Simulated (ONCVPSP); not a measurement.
# An ONCV potential for W, from input to tests

Task: generate the file, and judge it by its errors in other configurations, its logarithmic derivatives, its ghosts and its cutoff.

Method: ONCVPSP 4.0.1, PBEsol, scalar-relativistic.

## 1. Settings

Typed settings, in words:

```
element                 : tungsten (W, Z = 74)
type                    : optimised norm-conserving Vanderbilt (ONCV)
frozen core             : [Kr] 4d10 4f14
valence charge          : 14
reference configuration : 5s2 5p6 5d4 6s2
partial waves           : 5s+6s: rc 1.80 bohr, ncon 3, nbas 8, qcut 5.7 1/bohr, 2 projectors; 5p: rc 1.55 bohr, ncon 3, nbas 6, qcut 7.2 1/bohr, 2 projectors, debl 3.8 Ha; 5d: rc 2.80 bohr, ncon 4, nbas 9, qcut 4.4 1/bohr, 3 projectors, debl 1.3 Ha
local potential         : polynomial inside 0.95 bohr (lpopt 5, dvloc0 0 Ha)
core correction         : Teter function, fcfact 3.75, rcfact 1.75
```

An earlier all-electron run gives the scale for the radii.

All-electron outer shells of the reference configuration (PBEsol, scalar-relativistic, ld1.x):

```csv
shell,level (eV),outermost node (bohr),outermost maximum (bohr)
5s,-79.11,0.53,0.96
5p,-43.22,0.57,1.09
4f,-33.24,–,0.43
6s,-5.75,1.28,2.64
5d,-4.51,0.63,1.49
6p,-1.33,1.54,3.70
```

## 2. Generating the potential

File W.dat:

```
# ATOM AND REFERENCE CONFIGURATION
# atsym  z   nc   nv     iexc    psfile
  W 74.00   10    4  -116133      upf
#
#   n    l    f
    1    0    2.00
    2    0    2.00
    2    1    6.00
    3    0    2.00
    3    1    6.00
    3    2   10.00
    4    0    2.00
    4    1    6.00
    4    2   10.00
    4    3   14.00
    5    0    2.00
    5    1    6.00
    5    2    4.00
    6    0    2.00
#
# PSEUDOPOTENTIAL AND OPTIMIZATION
# lmax
    2
#
#   l,   rc,      ep,       ncon, nbas, qcut
    0    1.80    0.00    3    8    5.70
    1    1.55    0.00    3    6    7.20
    2    2.80    0.00    4    9    4.40
#
# LOCAL POTENTIAL
# lloc, lpopt,  rc(5),   dvloc0
    4    5    0.95    0.00
#
# VANDERBILT-KLEINMAN-BYLANDER PROJECTORs
# l, nproj, debl
    0    2    1.50
    1    2    3.80
    2    3    1.30
#
# MODEL CORE CHARGE
# icmod, fcfact, rcfact
    3    3.75    1.75
#
# LOG DERIVATIVE ANALYSIS
# epsh1, epsh2, depsh
   -4.00    5.00    0.02
#
# OUTPUT GRID
# rlmax, drl
    6.00    0.01
#
# TEST CONFIGURATIONS
# ncnf
    4
# nvcnf
#   n    l    f
    4
    5    0    2.00
    5    1    6.00
    5    2    4.00
    6    0    1.00
#
    4
    5    0    2.00
    5    1    6.00
    5    2    4.00
    6    0    0.00
#
    4
    5    0    2.00
    5    1    6.00
    5    2    3.00
    6    0    0.00
#
    4
    5    0    2.00
    5    1    6.00
    5    2    2.00
    6    0    0.00
#
```

The run is started by

```console
$ oncvpsp.x < W.dat > W.out
```

Output in W.out (without the consistency checks and plot data):

```text
ONCVPSP  (Optimized Norm-Conservinng Vanderbilt PSeudopotential)
scalar-relativistic version 4.0.1

#   n    l    f        energy (Ha)
    1    0    2.00    -2.5530704E+03
    2    0    2.00    -4.4066352E+02
    2    1    6.00    -3.8539598E+02
    3    0    2.00    -1.0147935E+02
    3    1    6.00    -8.5116125E+01
    3    2   10.00    -6.6296153E+01
    4    0    2.00    -2.0922913E+01
    4    1    6.00    -1.5555596E+01
    4    2   10.00    -8.7561434E+00
    4    3   14.00    -1.2214840E+00
    5    0    2.00    -2.9071632E+00
    5    1    6.00    -1.5883655E+00
    5    2    4.00    -1.6581476E-01
    6    0    2.00    -2.1116774E-01

Reference configufation results
  iterations    29
  all-electron total energy (Ha)   -1.61377668D+04

Begin loop to  construct optimized pseudo wave functions
and semi-local pseudopoentials for all angular momenta

Calculating optimized projector #   1

 for l=   0

    Fraction of norm inside rc  0.966155
    Optimizing pswf for qcut=   5.70 a_B^-1,  ecut=  16.26 Ha
    Residual kinetic energy error=  2.44D-05 Ha

    Energy error per electron        Cutoff
         Ha          eV             Ha
         0.01000     0.27211        4.96
         0.00100     0.02721       11.05
         0.00010     0.00272       14.22
         0.00001     0.00027       42.32

Calculating optimized projector #   2

 for l=   0

    Fraction of norm inside rc  0.077668
    Optimizing pswf for qcut=   5.70 a_B^-1,  ecut=  16.26 Ha
    Residual kinetic energy error=  4.60D-05 Ha

    Energy error per electron        Cutoff
         Ha          eV             Ha
         0.01000     0.27211        4.20
         0.00100     0.02721       11.26
         0.00010     0.00272       15.07
         0.00001     0.00027       37.04

   Wellstate for l =  1  n =  7
     eigenvalue =   2.2116
     asymptotic potential =   2.7116
     half-point radius =  3.1894

Calculating optimized projector #   1

 for l=   1

    Fraction of norm inside rc  0.784757
    Optimizing pswf for qcut=   7.19 a_B^-1,  ecut=  25.84 Ha
    Residual kinetic energy error=  4.12D-05 Ha

    Energy error per electron        Cutoff
         Ha          eV             Ha
         0.01000     0.27211        8.76
         0.00100     0.02721       18.98
         0.00010     0.00272       23.81
         0.00001     0.00027       52.32

Calculating optimized projector #   2

 for l=   1

    Fraction of norm inside rc  0.075728
    Optimizing pswf for qcut=   7.19 a_B^-1,  ecut=  25.84 Ha
    Residual kinetic energy error=  1.35D-04 Ha

    Energy error per electron        Cutoff
         Ha          eV             Ha
         0.01000     0.27211        9.10
         0.00100     0.02721       20.87
         0.00010     0.00272       27.23
         0.00001     0.00027       60.53

   Wellstate for l =  2  n =  7
     eigenvalue =   1.1342
     asymptotic potential =   1.6342
     half-point radius =  5.4537

   Wellstate for l =  2  n =  8
     eigenvalue =   2.4342
     asymptotic potential =   2.9342
     half-point radius =  5.0290

Calculating optimized projector #   1

 for l=   2

    Fraction of norm inside rc  0.815021
    Optimizing pswf for qcut=   4.39 a_B^-1,  ecut=   9.65 Ha
    Residual kinetic energy error=  1.83D-04 Ha

    Energy error per electron        Cutoff
         Ha          eV             Ha
         0.01000     0.27211        6.86
         0.00100     0.02721        8.58
         0.00010     0.00272       12.50
         0.00001     0.00027       37.53

Calculating optimized projector #   2

 for l=   2

    Fraction of norm inside rc  0.211314
    Optimizing pswf for qcut=   4.39 a_B^-1,  ecut=   9.65 Ha
    Residual kinetic energy error=  1.04D-03 Ha

    Energy error per electron        Cutoff
         Ha          eV             Ha
         0.01000     0.27211        7.76
         0.00100     0.02721        9.72
         0.00010     0.00272       26.23
         0.00001     0.00027       47.65

Calculating optimized projector #   3

 for l=   2

    Fraction of norm inside rc  0.205292
    Optimizing pswf for qcut=   4.39 a_B^-1,  ecut=   9.65 Ha
    Residual kinetic energy error=  7.11D-03 Ha

    Energy error per electron        Cutoff
         Ha          eV             Ha
         0.01000     0.27211        9.19
         0.00100     0.02721       12.25
         0.00010     0.00272       23.76
         0.00001     0.00027       42.61

Construct Vanderbilt / Kleinmman-Bylander projectors

B matrix Hermiticity error, ll=   0
   1   2    3.5973E-04

  Orthonormal projector coefficients  1.6878E+01  1.8792E+00

B matrix Hermiticity error, ll=   1
   1   2   -5.7915E-04

  Orthonormal projector coefficients  1.4263E+01  1.7830E+00

B matrix Hermiticity error, ll=   2
   1   2   -9.3646E-05
   1   3    1.5914E-04
   2   3    8.6134E-05

  Orthonormal projector coefficients  6.8362E+00 -1.4515E+00 -9.2333E-01

Model core correction analysis
  based on d2Exc/dn_idn_j

d2excae - all-electron derivatives

   -2.773688D-02   -2.427515D-02   -1.048934D-02   -1.660362D-03
   -2.427517D-02   -2.438046D-02   -1.407583D-02   -2.738503D-03
   -1.048938D-02   -1.407583D-02   -1.767454D-02   -1.305396D-02
   -1.660344D-03   -2.738362D-03   -1.305162D-02   -2.394002D-02

d2excps - pseudofunction derivatives with no core correction

   -5.369121D-02   -3.516572D-02   -1.026611D-02   -3.831965D-03
   -3.516676D-02   -3.288956D-02   -1.492543D-02   -3.384610D-03
   -1.026629D-02   -1.492542D-02   -2.005827D-02   -1.350837D-02
   -3.833066D-03   -3.384496D-03   -1.350613D-02   -2.412926D-02

rms 2nd derivative error    7.910472E-03

rmatch, rhocmatch    0.9641    8.9921

Teter function model core charge with specified parameters

d2excps - pseudofunction derivatives with core correction

   -2.642941D-02   -1.956360D-02   -6.794591D-03   -2.005958D-03
   -1.956363D-02   -1.988073D-02   -1.073639D-02   -2.618634D-03
   -6.794525D-03   -1.073623D-02   -1.730871D-02   -1.327521D-02
   -2.005940D-03   -2.618494D-03   -1.327304D-02   -2.396091D-02

rms 2nd derivative error    2.697940E-03

Pseudoatom total energy  -68.712971

Diagnostic tests using Vanderbilt-Kleinman-Bylander pseudopotentials
  1 or more projectors used as specified by nproj input data

   l    rcore       rmatch      e in        delta e   norm test  slope test

   0   1.8068413   1.8617009  -2.9071632   0.0000231   1.0001125   1.0001030
   0   1.8068413   1.8617009  -0.2111677   0.0000107   1.0000643   0.9999997

   1   1.5558599   1.6030992  -1.5883655   0.0000318   1.0001494   1.0001918
   1   1.5558599   1.6030992   2.2116345   0.0001116   1.0004732   1.0004732

   2   2.8130055   2.8984144  -0.1658148  -0.0000008   1.0000574   1.0000598
   2   2.8130055   2.8984144   1.1341852   0.0000103   1.0001348   1.0001347
   2   2.8130055   2.8984144   2.4341853   0.0000022   1.0002054   1.0002054

 Testing for bound ghosts
   n   l    E NL Schr. Eq   E Basis Diag.   E Cutoff

   1   0       -2.907140       -2.907162     81.16
       0                       -1.959464     81.16  WARNING - GHOST(-)
   2   0       -0.211157       -0.177523     81.16

   2   1       -1.588334       -1.588313     64.08

   3   2       -0.165816       -0.165641     70.11

 Testing for highly-localized positive-energy ghosts
       l    <radius>/rc     E Basis Diag.   E Cutoff

       1        0.667862        7.721763     64.08  WARNING - GHOST(+)

Test configuration 0

   n   l     f        eae           eps        diff
   1   0  2.0000-2553.07035594
   2   0  2.0000 -440.66351666
   2   1  6.0000 -385.39597653
   3   0  2.0000 -101.47934596
   3   1  6.0000  -85.11612531
   3   2 10.0000  -66.29615277
   4   0  2.0000  -20.92291347
   4   1  6.0000  -15.55559620
   4   2 10.0000   -8.75614341
   4   3 14.0000   -1.22148396
   5   0  2.0000   -2.90716324   -2.90714018    2.31D-05
   5   1  6.0000   -1.58836548   -1.58833371    3.18D-05
   5   2  4.0000   -0.16581476   -0.16581558   -8.27D-07
   6   0  2.0000   -0.21116774   -0.21115699    1.07D-05

    Total energies and differences
      AE_ref= -1.61377668D+04  AE_tst= -1.61377668D+04  dif=  0.00D+00
      PS_ref= -6.87129707D+01  PS_tst= -6.87129707D+01  dif= -2.84D-14
      PSP excitation error=  2.84D-14

Test configuration 1

   n   l     f        eae           eps        diff
   1   0  2.0000-2553.34794314
   2   0  2.0000 -440.93914128
   2   1  6.0000 -385.67166444
   3   0  2.0000 -101.75520246
   3   1  6.0000  -85.39198435
   3   2 10.0000  -66.57187193
   4   0  2.0000  -21.19886373
   4   1  6.0000  -15.83150839
   4   2 10.0000   -9.03193799
   4   3 14.0000   -1.49722056
   5   0  2.0000   -3.18310347   -3.18688721   -3.78D-03
   5   1  6.0000   -1.86511545   -1.86665324   -1.54D-03
   5   2  4.0000   -0.43272265   -0.43307121   -3.49D-04
   6   0  1.0000   -0.44926419   -0.44937372   -1.10D-04

    Total energies and differences
      AE_ref= -1.61377668D+04  AE_tst= -1.61374388D+04  dif=  3.28D-01
      PS_ref= -6.87129707D+01  PS_tst= -6.83848519D+01  dif=  3.28D-01
      PSP excitation error= -1.28D-04

Test configuration 2

   n   l     f        eae           eps        diff
   1   0  2.0000-2553.66649533
   2   0  2.0000 -441.25502651
   2   1  6.0000 -385.98764635
   3   0  2.0000 -102.07105197
   3   1  6.0000  -85.70783942
   3   2 10.0000  -66.88758844
   4   0  2.0000  -21.51478328
   4   1  6.0000  -16.14738693
   4   2 10.0000   -9.34766730
   4   3 14.0000   -1.81273455
   5   0  2.0000   -3.49822522   -3.50794911   -9.72D-03
   5   1  6.0000   -2.18009576   -2.18452684   -4.43D-03
   5   2  4.0000   -0.73153378   -0.73289278   -1.36D-03

    Total energies and differences
      AE_ref= -1.61377668D+04  AE_tst= -1.61368620D+04  dif=  9.05D-01
      PS_ref= -6.87129707D+01  PS_tst= -6.78073105D+01  dif=  9.06D-01
      PSP excitation error= -8.54D-04

Test configuration 3

   n   l     f        eae           eps        diff
   1   0  2.0000-2554.14547189
   2   0  2.0000 -441.73581514
   2   1  6.0000 -386.46845971
   3   0  2.0000 -102.54892266
   3   1  6.0000  -86.18572487
   3   2 10.0000  -67.36599867
   4   0  2.0000  -21.99217960
   4   1  6.0000  -16.62490486
   4   2 10.0000   -9.82536995
   4   3 14.0000   -2.28938282
   5   0  2.0000   -3.96917981   -3.97542083   -6.24D-03
   5   1  6.0000   -2.64079112   -2.64355287   -2.76D-03
   5   2  3.0000   -1.14391087   -1.14225338    1.66D-03

    Total energies and differences
      AE_ref= -1.61377668D+04  AE_tst= -1.61359284D+04  dif=  1.84D+00
      PS_ref= -6.87129707D+01  PS_tst= -6.68734547D+01  dif=  1.84D+00
      PSP excitation error= -1.12D-03

Test configuration 4

psatom: WARNING lschvkbb convergence error n,l,iter=   3   2   4
ea(ii),et,emin,emax -1.805765E-01 -1.986342E-01 -1.986342E-01 -1.986342E-01
run_config: WARNING for fully non-local PS atom, stg. 1
 WARNING no output for configuration 5
```

Run time: 4 s. Hardware: 1 thread of Intel Xeon 6975P-C, shared host.

Partial waves on a coarse radial grid (AE all-electron, PS pseudo):

```
r (bohr)    5p AE   5p PS    5s AE   5s PS
   0.140   0.3585  0.0362   0.4146  0.2391
   0.280  -0.2969  0.1409  -0.3924  0.4633
   0.420  -0.5016  0.3013  -0.5165  0.6596
   0.560  -0.0459  0.4951   0.1504  0.8172
   0.700   0.4786  0.6914   0.7628  0.9270
   0.840   0.8358  0.8569   1.0811  0.9830
   0.980   1.0071  0.9648   1.1518  0.9833
   1.120   1.0395  1.0013   1.0739  0.9319
   1.260   0.9861  0.9693   0.9278  0.8399
   1.400   0.8879  0.8849   0.7638  0.7227
   1.540   0.7724  0.7723   0.6086  0.5958
   1.680   0.6560  0.6559   0.4740  0.4724
   1.820   0.5477  0.5477   0.3630  0.3630
   1.960   0.4516  0.4516   0.2747  0.2746
   2.100   0.3689  0.3688   0.2059  0.2058
   2.240   0.2991  0.2991   0.1532  0.1532
   2.380   0.2412  0.2412   0.1134  0.1133
   2.520   0.1937  0.1937   0.0835  0.0835
   2.660   0.1549  0.1549   0.0613  0.0613
   2.800   0.1236  0.1235   0.0448  0.0448
   2.940   0.0983  0.0983   0.0327  0.0327
   3.080   0.0780  0.0780   0.0238  0.0238
   3.220   0.0618  0.0618   0.0173  0.0173
   3.360   0.0489  0.0489   0.0126  0.0126
   3.500   0.0386  0.0386   0.0091  0.0091
   3.640   0.0305  0.0305   0.0066  0.0066
```

Densities times 4π (e/bohr³); a dash where the program caps the true core:

```
r (bohr)  pseudo valence  true core  model core
   0.140           6.807          –       32.99
   0.420           8.557          –       27.69
   0.700           9.997          –       19.38
   0.980           8.727      8.081       11.17
   1.260           5.542      1.429       5.167
   1.540           2.867     0.3152       1.838
   1.820           1.448     0.0788      0.4627
   2.100          0.7647    0.02132     0.06766
   2.380          0.4348   0.006117    0.002569
   2.660          0.2732   0.001838   0.0004165
   2.940          0.1808  0.0005727   0.0005447
   3.220          0.1211  0.0001839   5.429e-05
   3.500          0.0813  6.047e-05   1.409e-05
```

## 3. The configuration tests of the same run

1 test gave no usable energy difference (5s2 5p6 5d2 6s0).

Excitation and ionisation energies from 5s2 5p6 5d4 6s2, with the error of the potential.

| valence configuration | charge | ΔE all-electron (eV) | error AE − PS (meV) |
| --- | --- | --- | --- |
| 5s2 5p6 5d4 6s1 | +1 | 8.925 | -3.5 |
| 5s2 5p6 5d4 6s0 | +2 | 24.621 | -23 |
| 5s2 5p6 5d3 6s0 | +3 | 50.025 | -30 |

## 4. Logarithmic derivatives

Taken from the files of the generation run. The phase is arctan(r·R′/R) of the radial function R, unwrapped, with energies in Ha. A pole is an energy at which the radial function vanishes at the test radius. The pseudo phase is shifted by a multiple of π to meet the all-electron one at the reference energy. Levels narrower than the energy grid can be missing from the poles. The last column is the largest difference on the grid between −0.5 and +0.5 Ha.

| channel | radius (bohr) | reference (Ha) | poles AE | poles PS | window around the reference with phases within 0.05 rad (Ha) | largest difference near zero (rad) |
| --- | --- | --- | --- | --- | --- | --- |
| s | 1.83 | -0.21 | -2.63 | -2.63, -1.95 | above -1.9 | 0.001 |
| p | 1.57 | -1.59 | -0.24 | -0.24 | the whole range | 0.000 |
| d | 2.85 | -0.17 | 0.05, 2.69 | 0.05, 2.69 | below 4.2 | 0.000 |

Phases (rad) along the scan:

```
E (Ha)    s AE    s PS    p AE    p PS
 -3.98   1.133   4.273   1.072   1.071
 -3.50   0.766   3.904   0.926   0.926
 -3.02  -1.165   1.977   0.624   0.623
 -2.54  -1.609   1.532  -0.059  -0.060
 -2.06  -1.738   1.398  -0.849  -0.849
 -1.58  -1.825  -1.824  -1.230  -1.230
 -1.10  -1.917  -1.916  -1.409  -1.409
 -0.62  -2.044  -2.044  -1.512  -1.512
 -0.14  -2.262  -2.262  -1.584  -1.584
  0.34  -2.712  -2.711  -1.641  -1.641
  0.82  -3.472  -3.469  -1.693  -1.694
  1.30  -4.034  -4.031  -1.747  -1.747
  1.78  -4.300  -4.299  -1.808  -1.808
  2.26  -4.439  -4.439  -1.886  -1.886
  2.74  -4.524  -4.524  -1.998  -1.998
  3.22  -4.581  -4.582  -2.184  -2.185
  3.70  -4.623  -4.625  -2.535  -2.544
  4.18  -4.657  -4.659  -3.163  -3.192
  4.66  -4.685  -4.689  -3.786  -3.823
```

## 5. Plane-wave cutoff and ghosts

Read off the output, the cutoffs (Ha) at which the residual kinetic energy of the hardest occupied pseudo-wave falls to 1 and 0.1 mHa per electron: 19 Ha and 24 Ha.

The program's own ghost test: GHOST(-) flagged for s at -53.3 eV; GHOST(+) flagged for p at 210.1 eV.

Cutoff (Ha) at which the first wave of each channel reaches a given error (Ha per electron):

```
  error     s     p     d
1.0e-02   5.0   8.8   6.9
3.2e-03   8.1  15.5   7.8
1.0e-03  11.0  19.0   8.6
3.2e-04  12.8  21.7   9.4
1.0e-04  14.2  23.8  12.5
3.2e-05  16.6  28.5  27.8
1.0e-05  42.3  52.3  37.5
```

## 6. Summary of results

| quantity | value |
| --- | --- |
| cutoffs for 1 and 0.1 mHa per electron, occupied waves | 19 Ha and 24 Ha |
| bound ghosts | s at -53.32 eV |
| GHOST(+) flags | p at 210 eV |
| largest test error (AE − PS) | -30 meV, for 5s2 5p6 5d3 6s0 (1 test unsolved) |
| largest phase difference near zero energy, channels read | 0.001 rad |
| rms error of d²Exc/dn², without and with the model core | 7.91 and 2.70 mHa |

In words: It has a bound ghost (s), a state that the atom doesn't have, and that rules the file out. By total energies transferability is fair where solved: the largest error is 30 meV on 50.0 eV, for 5s2 5p6 5d3 6s0. That test lies far up in energy; among those under 40 eV, nearer to bonding, the largest error is 23 meV. Of the tests 1 gave no usable energy difference, which is a warning in itself. It counts as of middling hardness, with 19 Ha needed at the looser tolerance. At the looser tolerance the 5p wave is the slowest; 6s needs 11 Ha. Near zero energy the phases of the channels with partial waves agree within 0.001 rad. The pseudo curves have a pole with no partner nearby in the atom's: s at -1.95 Ha. The program also flags highly localised states, GHOST(+) (p). These are tests on the free atom; a crystal test is still owed.
